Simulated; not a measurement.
# BiSe (Pm-3m): an equation of state far from equilibrium

Method: DFT PBE, scalar-relativistic, plane waves, PAW.

The runs add the D3(BJ) dispersion term to the functional named.

## 1. The structure to begin with

The structure is cubic, space group Pm-3m (No. 221). Conventional cell: a = 3.660 Å, b = 3.660 Å, c = 3.660 Å, α = 90.00°, β = 90.00°, γ = 90.00°. Bi (site symmetry m-3m) is surrounded by 8 Se at 3.17 Å. Se (site symmetry m-3m) is surrounded by 8 Bi at 3.17 Å.

Coordinates:

```cif
data_structure
_symmetry_space_group_name_H-M 'Pm-3m'
_symmetry_Int_Tables_number 221
_cell_length_a 3.6602
_cell_length_b 3.6602
_cell_length_c 3.6602
_cell_angle_alpha 90.000
_cell_angle_beta 90.000
_cell_angle_gamma 90.000
_cell_volume 49.04
loop_
_atom_site_label
_atom_site_type_symbol
_atom_site_symmetry_multiplicity
_atom_site_Wyckoff_symbol
_atom_site_fract_x
_atom_site_fract_y
_atom_site_fract_z
_atom_site_occupancy
Bi1 Bi 1 a 0.00000 0.00000 0.00000 1
Se1 Se 1 b 0.50000 0.50000 0.50000 1
```

An earlier run at PBE left this cell at 24.518 Å³/atom and -0.03 GPa (12×12×12 mesh).

## 2. Volume × 0.96

input.yaml

```yaml
crystal:
  lattice:
    - [3.610755572, 0.0, 0.0]
    - [0.0, 3.610755572, 0.0]
    - [0.0, 0.0, 3.610755572]
  atoms:
    - { symbol: Bi, position: [0.0, 0.0, 0.0] }
    - { symbol: Se, position: [0.5, 0.5, 0.5] }
basis:
  ecutwfc: 420
  ecutrho_ratio: 4
kpoints:
  mp_grid: { grid: [12, 12, 12] }
hamiltonian:
  xc: pbe
  dispersion: d3bj
scf:
  occupations: { method: gaussian, width: 0.05 }
output:
  forces: true
  stress: true
  eigenvalues: true
```

The run is started by

```sh
dft run input.yaml --threads 1 --pin off --max-ram 2560MiB --backend cpu --events-out ev --progress --plain --runs-dir out
```

Q: Estimate wall time and peak memory on 1 thread of Intel Xeon 6975P-C (Granite Rapids), shared host.

About 2.5 s, with a peak of 0.39 GiB.
